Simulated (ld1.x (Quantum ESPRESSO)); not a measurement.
# A TM potential for terbium, from input to tests

Aim: build the potential from the settings below, then test how well it stands in for the atom: other configurations, scattering, ghost states and the plane-wave cutoff that it needs.

Method: ld1.x (Quantum ESPRESSO) 7.5, LDA (PW92), scalar-relativistic.

## 1. Starting point

The settings as typed:

```
element                        : terbium (Tb, Z = 65)
type                           : norm-conserving Troullier–Martins (Kleinman–Bylander form)
frozen core                    : [Kr] 4d10
valence charge                 : 19
reference configuration        : 4f9 5s2 5p6 5d0 6s2 6p0
partial waves                  : 5s (bound): rc 1.90 bohr; 5p (bound): rc 2.15 bohr; 5d (bound, empty): rc 2.65 bohr; 4f (bound): rc 1.15 bohr
occupied shells without a wave : 6s
local potential                : all-electron potential smoothed inside 1.80 bohr (lloc = -1)
core correction                : Bessel-smoothed model core, default radius (core density twice the valence density)
```

The outer shells as boxes (Hund's rule for the drawing; the calculation is spin-unpolarised):

```
[Kr] core
4d [↑↓][↑↓][↑↓][↑↓][↑↓]
4f [↑↓][↑↓][↑ ][↑ ][↑ ][↑ ][↑ ]
5s [↑↓]
5p [↑↓][↑↓][↑↓]
5d [  ][  ][  ][  ][  ]
6s [↑↓]
6p [  ][  ][  ]
```

An earlier all-electron run gives the scale for the radii.

All-electron outer shells of the reference configuration (LDA (PW92), scalar-relativistic, ld1.x):

| shell | level (eV) | outermost node (bohr) | outermost maximum (bohr) |
| --- | --- | --- | --- |
| 4p | -279.78 | 0.28 | 0.53 |
| 4d | -146.78 | 0.26 | 0.55 |
| 5s | -47.63 | 0.64 | 1.18 |
| 5p | -24.95 | 0.69 | 1.35 |
| 6s | -3.85 | 1.60 | 3.45 |
| 4f | -3.24 | – | 0.56 |
| 5d | -1.46 | 0.78 | 2.14 |
| 6p | -1.22 | 1.95 | 4.83 |

## 2. The generation run

File Tb.in:

```
 &input
   title='Tb', zed=65., rel=1, dft='PW', iswitch=3,
   config='[Xe] 4f9 5d0 6s2 6p0',
   nld=4, rlderiv=2.90, eminld=-6.0, emaxld=5.0, deld=0.02
 /
 &inputp
   pseudotype=2, tm=.true., lloc=-1, rcloc=1.80,
   nlcc=.true., new_core_ps=.true.,
   file_pseudopw='Tb.UPF', file_wfcaegen='ae.wfc', file_wfcncgen='nc.wfc', file_beta='beta', file_chi='chi'
 /
4
5S  1  0   2.00   0.00  1.90  1.90  0.0
5P  2  1   6.00   0.00  2.15  2.15  0.0
5D  3  2   0.00   0.00  2.65  2.65  0.0
4F  4  3   9.00   0.00  1.15  1.15  0.0
 &test
   configts(1)='4f9 5s2 5p6 5d0 6s2 6p0'
 /
```

Run with:

```bash
$ ld1.x < Tb.in > Tb.out
```

Output in Tb.out (without the banner and most projector matrices):

```text
     Program LD1 v.7.5
     --------------------------- All-electron run ----------------------------

     Tb
     scalar relativistic calculation

     atomic number is 65.00
     dft =PW   lsd =0 sic =0 latt =0  beta=0.20 tr2=1.0E-14
     Exchange-correlation= PW
                           (   1   4   0   0   0   0   0)
     mesh =1263 r(mesh) =  99.54529 a.u. xmin = -7.00 dx = 0.01250
     1 Ry =  13.60569312 eV, c = 137.03599908

     n l     nl                  e(Ry)          e(Ha)          e(eV)
     1 0     1S 1( 2.00)     -3808.2471     -1904.1235    -51813.8412
     2 0     2S 1( 2.00)      -631.3656      -315.6828     -8590.1670
     2 1     2P 1( 6.00)      -561.2543      -280.6272     -7636.2542
     3 0     3S 1( 2.00)      -139.9930       -69.9965     -1904.7019
     3 1     3P 1( 6.00)      -118.3728       -59.1864     -1610.5442
     4 0     4S 1( 2.00)       -27.6850       -13.8425      -376.6738
     4 1     4P 1( 6.00)       -20.5631       -10.2815      -279.7748
     3 2     3D 1(10.00)       -90.1463       -45.0731     -1226.5027
     5 0     5S 1( 2.00)        -3.5005        -1.7502       -47.6265
     5 1     5P 1( 6.00)        -1.8337        -0.9169       -24.9491
     4 2     4D 1(10.00)       -10.7881        -5.3940      -146.7792
     4 3     4F 1( 9.00)        -0.2380        -0.1190        -3.2385
     5 2     5D 1( 0.00)        -0.1075        -0.0537        -1.4622
     6 0     6S 1( 2.00)        -0.2831        -0.1415        -3.8517
     6 1     6P 1( 0.00)        -0.0897        -0.0448        -1.2200

     final scf error:  3.7E-15 reached in  29 iterations

     Etot =  -23402.431423 Ry,  -11701.215712 Ha, -318406.300275 eV

     Ekin =   25184.069288 Ry,   12592.034644 Ha,  342646.718317 eV
     Encl =  -57209.152294 Ry,  -28604.576147 Ha, -778370.169939 eV
     Eh   =    9118.912658 Ry,    4559.456329 Ha,  124069.127238 eV
     Exc  =    -496.261075 Ry,    -248.130537 Ha,   -6751.975891 eV

     normalization and overlap integrals

     s(1S/1S) =  1.000000  <r> =   0.0215  <r2> =    0.0006  r(max) =   0.0136
     s(2S/2S) =  1.000000  <r> =   0.0916  <r2> =    0.0099  r(max) =   0.0772
     s(2P/2P) =  1.000000  <r> =   0.0809  <r2> =    0.0080  r(max) =   0.0632
     s(3S/3S) =  1.000000  <r> =   0.2396  <r2> =    0.0656  r(max) =   0.2205
     s(3P/3P) =  1.000000  <r> =   0.2383  <r2> =    0.0658  r(max) =   0.2150
     s(4S/4S) =  1.000000  <r> =   0.5417  <r2> =    0.3314  r(max) =   0.5031
     s(4P/4P) =  1.000000  <r> =   0.5740  <r2> =    0.3749  r(max) =   0.5289
     s(3D/3D) =  1.000000  <r> =   0.2166  <r2> =    0.0551  r(max) =   0.1761
     s(5S/5S) =  1.000000  <r> =   1.3257  <r2> =    1.9814  r(max) =   1.1772
     s(5P/5P) =  1.000000  <r> =   1.5751  <r2> =    2.8318  r(max) =   1.3507
     s(4D/4D) =  1.000000  <r> =   0.6241  <r2> =    0.4524  r(max) =   0.5491
     s(4F/4F) =  1.000000  <r> =   0.9095  <r2> =    1.1623  r(max) =   0.5561
     s(5D/5D) =  1.000000  <r> =   3.3709  <r2> =   14.5164  r(max) =   2.1449
     s(6S/6S) =  1.000000  <r> =   4.1057  <r2> =   19.2117  r(max) =   3.4491
     s(6P/6P) =  1.000000  <r> =   5.8576  <r2> =   39.5530  r(max) =   4.8337

     ------------------------ End of All-electron run ------------------------

     --------------------- Generating NC pseudopotential ---------------------

      Generating local potential from pseudized AE potential:
      Matching radius rcloc =   1.8000

      Local pseudo, rcloc= 1.778 Estimated cut-off energy=     7.89 Ry

      Computing core charge for nlcc:

       r > 0.79 : true rho core
      Core charge pseudized with two Bessel functions
      Integrated core pseudo-charge :  28.54

      Wfc   5S  rcut= 1.917  Using Troullier-Martins method

      Wfc   5P  rcut= 2.172  Using Troullier-Martins method

      Wfc   5D  rcut= 2.653  Using Troullier-Martins method

      Wfc   4F  rcut= 1.163  Using Troullier-Martins method

     ------------------- End of pseudopotential generation -------------------

     [... the all-electron block is printed once more ...]


     Computing logarithmic derivative in   2.91358
     Computing logarithmic derivative in   2.91358
     Computing the partial wave expansion
     R is outside the sphere for l=    0 j= 0.00
     R is outside the sphere for l=    1 j= 0.00
     R is outside the sphere for l=    2 j= 0.00
     R is outside the sphere for l=    3 j= 0.00

     ---------------------- Testing the pseudopotential ----------------------

     Tb
     scalar relativistic calculation

     atomic number is 65.00   valence charge is 19.00
     dft =PW   lsd =0 sic =0 latt =0  beta=0.20 tr2=1.0E-14
     mesh =1263 r(mesh) =  99.54529 xmin = -7.00 dx = 0.01250

     n l     nl             e AE (Ry)        e PS (Ry)    De AE-PS (Ry)
     4 3     4F   1( 9.00)       -0.23803       -0.23800       -0.00002
     1 0     5S   1( 2.00)       -3.50048       -3.50048        0.00000
     2 1     5P   1( 6.00)       -1.83372       -1.83373        0.00000
     3 2     5D   1( 0.00)       -0.10747       -0.10747       -0.00000
     2 0     6S   1( 2.00)       -0.28310       -0.29694        0.01384  !
     3 1     6P   1( 0.00)       -0.08967       -0.09093        0.00127

     eps = 9.2E-16  iter = 17

     Etot =  -23402.431423 Ry,  -11701.215712 Ha, -318406.300275 eV
     Etotps =  -358.954428 Ry,    -179.477214 Ha,   -4883.823796 eV

     Ekin =     294.558710 Ry,     147.279355 Ha,    4007.675416 eV
     Encl =    -578.754002 Ry,    -289.377001 Ha,   -7874.349349 eV
     Ehrt =     242.903605 Ry,     121.451803 Ha,    3304.871915 eV
     Ecxc =    -141.218809 Ry,     -70.609404 Ha,   -1921.379772 eV
     (Ecc =     -99.640818 Ry,     -49.820409 Ha,   -1355.682392 eV)
     Epseu=    -176.443933 Ry,     -88.221966 Ha,   -2400.642006 eV

     ---------------------- End of pseudopotential test ----------------------
```

Wall time 3.1 s (1 thread of Neoverse-V1, shared host). (Generation and the later configuration tests together.)

All-electron and pseudo partial waves u(r) = r·R(r), from the program's wave files:

```
r (bohr)   4f AE   4f PS
   0.132  0.1641  0.0229
   0.265  0.6301  0.2678
   0.398  0.9574  0.7806
   0.530  1.0625  1.1542
   0.663  1.0338  1.1733
   0.795  0.9478  1.0134
   0.928  0.8438  0.8560
   1.060  0.7418  0.7421
   1.193  0.6476  0.6476
   1.325  0.5649  0.5649
   1.458  0.4925  0.4925
   1.590  0.4306  0.4306
   1.723  0.3771  0.3771
   1.855  0.3315  0.3315
   1.988  0.2920  0.2920
   2.120  0.2583  0.2583
   2.252  0.2293  0.2293
   2.385  0.2039  0.2039
   2.518  0.1819  0.1819
   2.650  0.1629  0.1629
   2.782  0.1463  0.1463
   2.915  0.1316  0.1316
   3.048  0.1187  0.1187
   3.180  0.1074  0.1074
   3.312  0.0974  0.0974
   3.445  0.0884  0.0884
```

(Part 1 of 2 ends here.)
